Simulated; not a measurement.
# TaTi5N6: properties of a relaxed candidate

The task, for TaTi5N6: compute bands, density of states and charges, tighten the relaxation and compute its phonons.

Computed with an electronic-structure code (DFT PBE, scalar-relativistic, plane waves, PAW, unless a step's input says otherwise).

1 further run of the same task is left out (it didn't finish). Runs told in other sessions of the task aren't counted.

## Step 1: The system as given

It takes space group P4/mmm (No. 123, tetragonal). Conventional cell: a = 3.032 Å, b = 3.032 Å, c = 12.812 Å, α = 90.00°, β = 90.00°, γ = 90.00°. Around Ti (site symmetry 4/mmm) lie 6 N at 2.11 to 2.14 Å. Ti (site symmetry 4mm) has 6 N at 2.12 to 2.14 Å in its first shell of neighbours. Around Ti (site symmetry 4mm) lie 6 N at 2.08 to 2.22 Å. Ta (site symmetry 4/mmm) is surrounded by 6 N at 2.14 to 2.17 Å. N (site symmetry 4mm) has 6 Ti at 2.08 to 2.14 Å in its first shell of neighbours. Around N (site symmetry 4mm) lie 5 Ti at 2.12 to 2.14 Å and 1 Ta at 2.17 Å. Around N (site symmetry 4/mmm) lie 4 Ta at 2.14 Å and 2 Ti at 2.22 Å. N (site symmetry 4/mmm) is surrounded by 6 Ti at 2.12 to 2.14 Å.

Structure file:

```
Ti Ta N
1.0
     3.03178    0.00000    0.00000
     0.00000    3.03178    0.00000
     0.00000    0.00000   12.81230
Ti Ta N
5 1 6
Direct
  0.00000 0.00000 0.00000
  0.50000 0.50000 0.16510
  0.00000 0.00000 0.32695
  0.00000 0.00000 0.67305
  0.50000 0.50000 0.83490
  0.50000 0.50000 0.50000
  0.00000 0.00000 0.16446
  0.50000 0.50000 0.33048
  0.00000 0.00000 0.50000
  0.50000 0.50000 0.66952
  0.00000 0.00000 0.83554
  0.50000 0.50000 0.00000
```

It is the end of an earlier relaxation with the same method, from a generated guess; it needn't be the stable form of this composition. At a tolerance of 0.05 Å it has space group P4/mmm (No. 123); it has 9.81 Å³/atom, an uncorrected energy of -1.58 eV/atom over the elements.

## Step 2: Bands, states and charges

Input file input.yaml:

```yaml
crystal:
  lattice:
    - [3.0317798, 0.0, 0.0]
    - [0.0, 3.0317798, 0.0]
    - [0.0, 0.0, 12.8123042]
  atoms:
    - { symbol: Ti, position: [0.0, 0.0, 0.0] }
    - { symbol: Ti, position: [0.5, 0.5, 0.165096] }
    - { symbol: Ti, position: [0.0, 0.0, 0.326949] }
    - { symbol: Ti, position: [0.0, 0.0, 0.673051] }
    - { symbol: Ti, position: [0.5, 0.5, 0.834904] }
    - { symbol: Ta, position: [0.5, 0.5, 0.5] }
    - { symbol: "N", position: [0.0, 0.0, 0.164456] }
    - { symbol: "N", position: [0.5, 0.5, 0.330483] }
    - { symbol: "N", position: [0.0, 0.0, 0.5] }
    - { symbol: "N", position: [0.5, 0.5, 0.669517] }
    - { symbol: "N", position: [0.0, 0.0, 0.835544] }
    - { symbol: "N", position: [0.5, 0.5, 0.0] }
basis:
  ecutwfc: 420
kpoints:
  mp_grid: { grid: [12, 12, 4] }
  band_path:
    path:
      - [[0.0, 0.0, 0.0], [0.0, 0.5, 0.0], [0.5, 0.5, 0.0], [0.0, 0.0, 0.0], [0.0, 0.0, 0.5], [0.0, 0.5, 0.5], [0.5, 0.5, 0.5], [0.0, 0.0, 0.5]]
      - [[0.0, 0.5, 0.0], [0.0, 0.5, 0.5]]
      - [[0.5, 0.5, 0.0], [0.5, 0.5, 0.5]]
    npoints: 10
hamiltonian:
  xc: pbe
scf:
  occupations: { method: gaussian, width: 0.1 }
  n_extra_bands: 30
output:
  forces: true
  stress: true
  eigenvalues: true
  populations: true
  dos: { projected: true, de: 0.02, nscf_kmesh: { grid: [15, 15, 5] } }
  bader: false
  write_density: true
  write_potential: true
  elf: true
  volumetric_format: npy
```

On the command line:

```
> dft run input.yaml --threads 4 --pin off --max-ram 8192MiB --backend cpu --events-out ev --progress --plain --runs-dir out
```

What it wrote:

```text
Warning: RAYON_NUM_THREADS=4 ignored (pool sized by the plan → 4); use --threads N
scf.n_extra_bands = 30 over 52 filled bands (N_el = 103.0): the run solves 82 bands
Engine: dft, x86_64-unknown-linux-gnu
Pseudopotentials: kind: paw
Pseudopotential: Ti, paw, valence charge 12, recommended cutoff 420 eV (normal), Ti.paw
Pseudopotential: Ta, paw, valence charge 13, recommended cutoff 420 eV (normal), Ta.paw
Pseudopotential: N, paw, valence charge 5, recommended cutoff 420 eV (normal), N.paw
Functional definition: PBE
  parameter kappa = 0.804
  parameter beta = 0.06672455060314922
  exchange = pbe_x(kappa = kappa, mu = beta*pi^2/3)
  correlation = pbe_c(beta = beta)
Crystal: 12 atoms, lattice volume = 117.767 Å³
Basis set: ecut = 420 eV, 2283 PW (Γ), exchange–correlation on 48×48×180 points (8 copies of the dense FFT grid, shifted against one another)
Bands: 82, of which v1, the nominal top of the filled ones, is band 52 counted from 1 (51 counted from 0)
Symmetry: 16 space group operations
Space group: P4/mmm (ITA 123), of the structure as read, at distance tolerance 4.9e-5 Å
k-points: 84 of 576
Non-local potential: Ti, projectors of the file, l = 0: 3, l = 1: 2, l = 2: 3, l = 3: 1
Non-local potential: Ta, projectors of the file, l = 0: 3, l = 1: 2, l = 2: 2, l = 3: 1
Non-local potential: N, projectors of the file, l = 0: 2, l = 1: 2, l = 2: 1
PAW form: soft (Blöchl's): semilocal exchange-correlation on the pseudo side does not see the compensation charge
PAW one-centre angular grid: Ti, 590 points (default); XC on 64 Gauss nodes
PAW one-centre angular grid: Ta, 590 points (default); XC on 64 Gauss nodes
PAW one-centre angular grid: N, 110 points (default); XC on 64 Gauss nodes
Initial density: superposition of atomic densities (neutral atoms: chi_scale 0, normalization atom), corrected by the library's trained network
Initial wavefunctions: pseudopotential atomic-orbital guess
Functional: x = pbe(κ = 0.804, μ = 0.2195149727645171), c = pbe(β = 0.06672455060314922)
SCF iter   1: F=—  HF=-24753.628535 eV  |F-HF|=—  |Δ(HF+E_count)|=         —  Δρ=5.11e-3  dr2=3.08e-1  ethr=1.77e-3  ⟨swp⟩=5.1  Hψ=26524  notcnv=0  defer=318
preconditioner: auto → Kerker (q_TF=auto, 2.668 Å⁻¹)  [metal: Δε(μ)=0.001 eV  Ē_g=10.551 eV  σ=0.100 eV  W_gap=0.00  n_scr=38 (ndim 8)  ℏωp=25.4 eV  f_vac=0.000  D(μ)=4.67/eV (n_scr^D=38)]
SCF iter   2: F=—  HF=-24753.623176 eV  |F-HF|=—  |Δ(HF+E_count)|=   5.36e-3  Δρ=2.81e-3  dr2=1.37e-1  ethr=2.99e-4  ⟨swp⟩=1.0  Hψ=7980  notcnv=0  defer=359
SCF iter   3: F=—  HF=-24753.618703 eV  |F-HF|=—  |Δ(HF+E_count)|=   4.47e-3  Δρ=5.76e-4  dr2=6.67e-3  ethr=1.33e-4  ⟨swp⟩=1.4  Hψ=5019  notcnv=0  defer=359
SCF iter   4: F=—  HF=-24753.618351 eV  |F-HF|=—  |Δ(HF+E_count)|=   3.52e-4  Δρ=2.61e-4  dr2=7.97e-5  ethr=6.48e-6  ⟨swp⟩=1.6  Hψ=5063  notcnv=0  defer=359
SCF iter   5: F=—  HF=-24753.618273 eV  |F-HF|=—  |Δ(HF+E_count)|=   7.81e-5  Δρ=5.05e-5  dr2=9.24e-6  ethr=7.74e-8  ⟨swp⟩=2.6  Hψ=10249  notcnv=0  defer=366
SCF iter   6: F=—  HF=-24753.618272 eV  |F-HF|=—  |Δ(HF+E_count)|=   8.43e-7  Δρ=1.40e-5  dr2=7.47e-7  ethr=8.97e-9  ⟨swp⟩=2.5  Hψ=7589  notcnv=0  defer=366
SCF iter   7: F=-24753.618272 eV  HF=-24753.618272 eV  |F-HF|=2.83e-8  |Δ(HF+E_count)|=   5.47e-8  Δρ=3.53e-6  dr2=3.65e-8  ethr=9.71e-11  ⟨swp⟩=13.0  Hψ=41367  notcnv=0
SCF 1 converged in 7 iterations: F = -24753.618272 eV  dr2 = 3.65e-8
NSCF: frozen V_eff on 93 k-points
NSCF: frozen V_eff on 108 k-points
SCF converged after 7 iterations
Free energy (F): -24753.618272 eV
Harris-Foulkes:  -24753.618272 eV  (|F-HF|=2.83e-8)
Internal energy: -24753.595364 eV  (E = F + TS)
E sigma→0 (E₀):  -24753.606818 eV
Entropy (-TS):   -0.022908 eV (-1.909 meV/atom)
Fermi energy:    17.810098 eV
--- Per-component energies (eV) ---
  E_band       = -517.637549
  E_kinetic    = 2531.296046
  E_local      = -4573.830057  (includes V_loc(G=0)·N_el)
  E_nonlocal   = 317.800089
  E_hartree    = 1786.410242
  E_xc         = -1078.483226
  E_vxc        = -1289.001511  (∫ρ·V_xc dr)
  E_paw        = -14394.961086  (= ΣΔE_a)
  E_vpaw       = -1076.723435  (= ΣTr[D̂ρ^β])
  E_aug_tail   = 0.001172  (compensation charges beyond the density's cutoff)
  E_ewald      = -9341.828543
  E_smearing   = -0.022908  (= −TS)
  E_closure    = 0.000000  (closes the sum)
  Σ components = -24753.618272   (vs F -24753.618272, Δ=0.00e0)
--- Forces (eV/Å), atoms counted from 1 ---
  atom   1  Ti    -0.00000000    -0.00000000     0.00000000
  atom   2  Ti     0.00000000     0.00000000     0.00802899
  atom   3  Ti     0.00000000     0.00000000     0.00371784
  atom   4  Ti     0.00000000     0.00000000    -0.00371784
  atom   5  Ti     0.00000000     0.00000000    -0.00802899
  atom   6  Ta     0.00000000     0.00000000     0.00000000
  atom   7  N      0.00000000     0.00000000    -0.00489168
  atom   8  N      0.00000000     0.00000000    -0.00700936
  atom   9  N     -0.00000000    -0.00000000     0.00000000
  atom  10  N      0.00000000     0.00000000     0.00700936
  atom  11  N      0.00000000     0.00000000     0.00489168
  atom  12  N      0.00000000     0.00000000     0.00000000
  max |Σ_I F_I| component: 3.53e-29 eV/Å
--- Stress (GPa, compression-positive) ---
       -0.037510       0.000000       0.000000
        0.000000      -0.037510       0.000000
        0.000000       0.000000      -0.012439
  P = ⅓ Tr σ = -0.0292 GPa (-0.292 kbar)
--- Band table (eV; the first three rows and the last of 84) ---
  k-point 0: bands = ["-51.5104", "-40.0556", "-40.0272", "-40.0095", "-39.9546", "-39.9384", "-18.1712", "-17.9165", "-17.9165", "-16.5395", "-16.4691", "-16.3401", "-16.2540", "-16.2540", "-16.2191", "-16.2191", "-16.2002", "-16.1761", "-16.1761", "-16.1020", "-16.1020", "-16.0911", "-16.0692", "-16.0692", "-0.1447", "0.9498", "1.2824", "1.5492", "2.0467", "2.1683", "11.0083", "11.0365", "11.9322", "12.3981", "12.6609", "13.4445", "13.7315", "13.7315", "14.1588", "14.1588", "14.4624", "14.4624", "14.5710", "14.5710", "14.5931", "14.5931", "14.9684", "15.2024", "15.4218", "15.4673", "15.4673", "16.0917", "16.5015", "17.0017", "17.0017", "17.1538", "18.3023", "18.3320", "18.5223", "18.5460", "18.5460", "18.6321", "18.8641", "18.8641", "19.1225", "19.2360", "19.6081", "20.0565", "20.0565", "20.1092", "20.1092", "20.2199", "20.5635", "20.5635", "20.5712", "21.3819", "21.5082", "21.6453", "22.4719", "24.7013", "24.7231", "27.0069"]
  k-point 1: bands = ["-51.5104", "-40.0556", "-40.0272", "-40.0095", "-39.9546", "-39.9384", "-18.1712", "-17.9165", "-17.9165", "-16.5426", "-16.4601", "-16.3514", "-16.2544", "-16.2544", "-16.2180", "-16.2180", "-16.1914", "-16.1773", "-16.1773", "-16.1013", "-16.1013", "-16.0944", "-16.0695", "-16.0695", "-0.1405", "0.9296", "1.2511", "1.6384", "1.9978", "2.1755", "11.0056", "11.1257", "11.8762", "11.9446", "13.3234", "13.4450", "13.7318", "13.7318", "14.1573", "14.1573", "14.4476", "14.4476", "14.4737", "14.4737", "14.7773", "14.7773", "14.9141", "15.0286", "15.3139", "15.3461", "15.3461", "15.9444", "16.6305", "17.1142", "17.1867", "17.1867", "18.1398", "18.1398", "18.3196", "18.4541", "18.6619", "18.7158", "19.0372", "19.2225", "19.2225", "19.2968", "19.5997", "19.9108", "19.9470", "19.9470", "20.1323", "20.1323", "20.5636", "20.5636", "20.7942", "21.3218", "21.4711", "21.6945", "22.5656", "23.8949", "25.5633", "26.8610"]
  k-point 2: bands = ["-51.5104", "-40.0556", "-40.0271", "-40.0096", "-39.9546", "-39.9384", "-18.1712", "-17.9165", "-17.9165", "-16.5453", "-16.4500", "-16.3635", "-16.2548", "-16.2548", "-16.2168", "-16.2168", "-16.1829", "-16.1784", "-16.1784", "-16.1007", "-16.1007", "-16.0982", "-16.0698", "-16.0698", "-0.1362", "0.9093", "1.2316", "1.7409", "1.9261", "2.1803", "11.0751", "11.1479", "11.7384", "11.8054", "13.4455", "13.7320", "13.7320", "14.1268", "14.1552", "14.1552", "14.2798", "14.4153", "14.4153", "14.4649", "14.4649", "14.8780", "14.9516", "14.9516", "15.1705", "15.1705", "15.4389", "15.7950", "16.7463", "17.0582", "17.5754", "17.5754", "17.6636", "17.6636", "18.3599", "18.3858", "18.8000", "18.9514", "19.1575", "19.3362", "19.4850", "19.5219", "19.5219", "19.5902", "19.7709", "19.7709", "20.1412", "20.1412", "20.5634", "20.5634", "21.0365", "21.1417", "21.4830", "21.7224", "22.7245", "23.4566", "26.1143", "26.5721"]
  k-point 83: bands = ["-51.4573", "-39.9657", "-39.9463", "-39.9462", "-39.9224", "-39.9222", "-18.3853", "-18.3853", "-18.0382", "-16.5485", "-16.5485", "-16.4893", "-16.4893", "-16.4218", "-16.4218", "-16.3096", "-16.3096", "-16.3024", "-16.2867", "-16.2855", "-16.2587", "-16.2587", "-16.2551", "-16.2446", "0.7143", "1.8920", "2.1865", "2.2509", "2.5104", "2.5485", "11.6983", "11.6983", "11.7144", "11.7144", "11.8772", "12.0424", "12.0424", "12.0690", "12.2062", "12.2062", "13.2284", "13.2284", "13.3814", "13.3814", "13.3816", "13.7050", "13.7417", "13.8799", "15.6624", "15.6624", "15.7429", "15.7429", "18.6008", "18.6008", "18.6251", "18.6251", "19.7707", "19.8404", "19.9879", "20.0446", "20.0459", "20.0633", "20.0633", "20.0650", "20.0922", "20.0942", "20.1530", "20.2059", "20.2059", "20.6957", "20.9835", "21.2774", "21.3304", "21.4300", "21.5096", "21.9939", "22.8293", "23.0418", "26.8025", "27.7139", "28.2453", "28.2453"]
--- Löwdin populations: 12 sites ---
  site symbol       q [e]
     0     Ti     11.1393
     1     Ti     11.1530
     2     Ti     11.1855
     3     Ti     11.1855
     4     Ti     11.1530
     5     Ta     12.1145
     6      N      5.7823
     7      N      5.7880
     8      N      5.7425
     9      N      5.7880
    10      N      5.7823
    11      N      5.7928
  spilling = 0.003819 (of n_electrons = 103.000000)
```

Run time: 29 s. Hardware: 4 threads of Intel Xeon Platinum 8259CL at 2.50GHz (Skylake/Cascade Lake), shared host; peak memory 1.2 GiB.

By site:

```
atom  Löwdin electrons
 Ti1             11.14
 Ti2             11.15
 Ti3             11.19
 Ti4             11.19
 Ti5             11.15
 Ta6             12.11
  N7              5.78
  N8              5.79
  N9              5.74
 N10              5.79
 N11              5.78
 N12              5.79
```

The Löwdin counts miss 0.39 of the 103 electrons, which the atomic orbitals do not span, so they are no charges.

From bands.tsv, the levels nearest the Fermi level at the path's corners, in eV from the Fermi level:

```
point  band 49  band 50  band 51  band 52  band 53  band 54  band 55  band 56
    Γ    -2.39    -2.34    -2.34    -1.72    -1.31    -0.81    -0.81    -0.66
    X     0.78     0.90     1.29     1.35     1.36     1.39     1.43     1.45
    M    -3.36    -3.36    -0.69    -0.69    -0.53    -0.53     1.55     1.69
    Γ    -2.39    -2.34    -2.34    -1.72    -1.31    -0.81    -0.81    -0.66
    Z    -2.64    -2.64    -2.37    -2.02    -1.06    -0.75    -0.23    -0.23
    R     0.96     0.97     1.07     1.14     1.15     1.19     1.21     1.33
    A    -2.15    -2.15    -2.07    -2.07     0.79     0.79     0.81     0.81
    Z    -2.64    -2.64    -2.37    -2.02    -1.06    -0.75    -0.23    -0.23
    X     0.78     0.90     1.29     1.35     1.36     1.39     1.43     1.45
    R     0.96     0.97     1.07     1.14     1.15     1.19     1.21     1.33
    M    -3.36    -3.36    -0.69    -0.69    -0.53    -0.53     1.55     1.69
    A    -2.15    -2.15    -2.07    -2.07     0.79     0.79     0.81     0.81
```

Counts of states by energy window (eV from the Fermi level), total and by projection:

| from | to | total | Ti 3d | Ta 5d | N 2p |
| --- | --- | --- | --- | --- | --- |
| -8 | -7 | 3.69 | 0.54 | 0.48 | 2.14 |
| -7 | -6 | 7.07 | 1.11 | 0.59 | 4.58 |
| -6 | -5 | 12.41 | 3.26 | 0.60 | 8.03 |
| -5 | -4 | 8.65 | 2.48 | 0.20 | 5.73 |
| -4 | -3 | 2.81 | 0.60 | 0.09 | 2.04 |
| -3 | -2 | 0.94 | 0.40 | 0.15 | 0.37 |
| -2 | -1 | 2.03 | 1.22 | 0.33 | 0.44 |
| -1 | 0 | 4.10 | 2.90 | 0.48 | 0.62 |
| 0 | 1 | 7.09 | 5.44 | 0.62 | 0.83 |
| 1 | 2 | 14.11 | 11.63 | 0.91 | 1.27 |
| 2 | 3 | 13.09 | 8.98 | 1.95 | 1.72 |
| 3 | 4 | 7.86 | 4.78 | 0.59 | 1.31 |
| 4 | 5 | 6.67 | 3.65 | 0.45 | 1.70 |
| 5 | 6 | 2.79 | 0.86 | 0.58 | 0.72 |

Below -8 eV lie 61 or so more states.

Density in a lattice plane of the grid's cell (edges 3.03 and 12.81 Å, at 0.500 of the third edge), which holds Ti and Ta and N.

Ten even steps from '0' (0.13 e/Å³) to '9' (9.50 e/Å³):
```
000100
000100
004940
002620
000000
001210
001310
000000
001310
004340
001310
000000
001310
001210
000000
002620
004940
000100
000100
002320
```
Columns run along the first of these edges and rows up along the second, over one cell in 6 and 20 even steps from the bottom left corner. Atoms in the plane (fractional): Ti at (0.50, 0.17), Ti at (0.50, 0.83), Ta at (0.50, 0.50), N at (0.50, 0.33), N at (0.50, 0.67), N at (0.50, 0.00).

ELF in the same plane.

Values, 12 rows by 6 columns:
```
0.13 0.16 0.22 0.25 0.22 0.16
0.16 0.13 0.60 0.00 0.60 0.13
0.14 0.18 0.24 0.25 0.24 0.18
0.16 0.56 0.73 0.05 0.73 0.56
0.16 0.18 0.19 0.19 0.19 0.18
0.22 0.27 0.69 0.02 0.69 0.27
0.16 0.18 0.19 0.19 0.19 0.18
0.16 0.56 0.73 0.05 0.73 0.56
0.14 0.18 0.24 0.25 0.24 0.18
0.16 0.13 0.60 0.00 0.60 0.13
0.13 0.16 0.22 0.25 0.22 0.16
0.16 0.58 0.72 0.01 0.72 0.58
```
Columns run along the first of these edges and rows up along the second, over one cell in 6 and 12 even steps from the bottom left corner. Atoms in the plane (fractional): Ti at (0.50, 0.17), Ti at (0.50, 0.83), Ta at (0.50, 0.50), N at (0.50, 0.33), N at (0.50, 0.67), N at (0.50, 0.00).

Both are smooth fields of the valence electrons: close to the nuclei they are not physical.

Outside the cores ELF peaks at 0.82 in the shell around N, 0.6 Å from N.

[end of part 1 of 3]
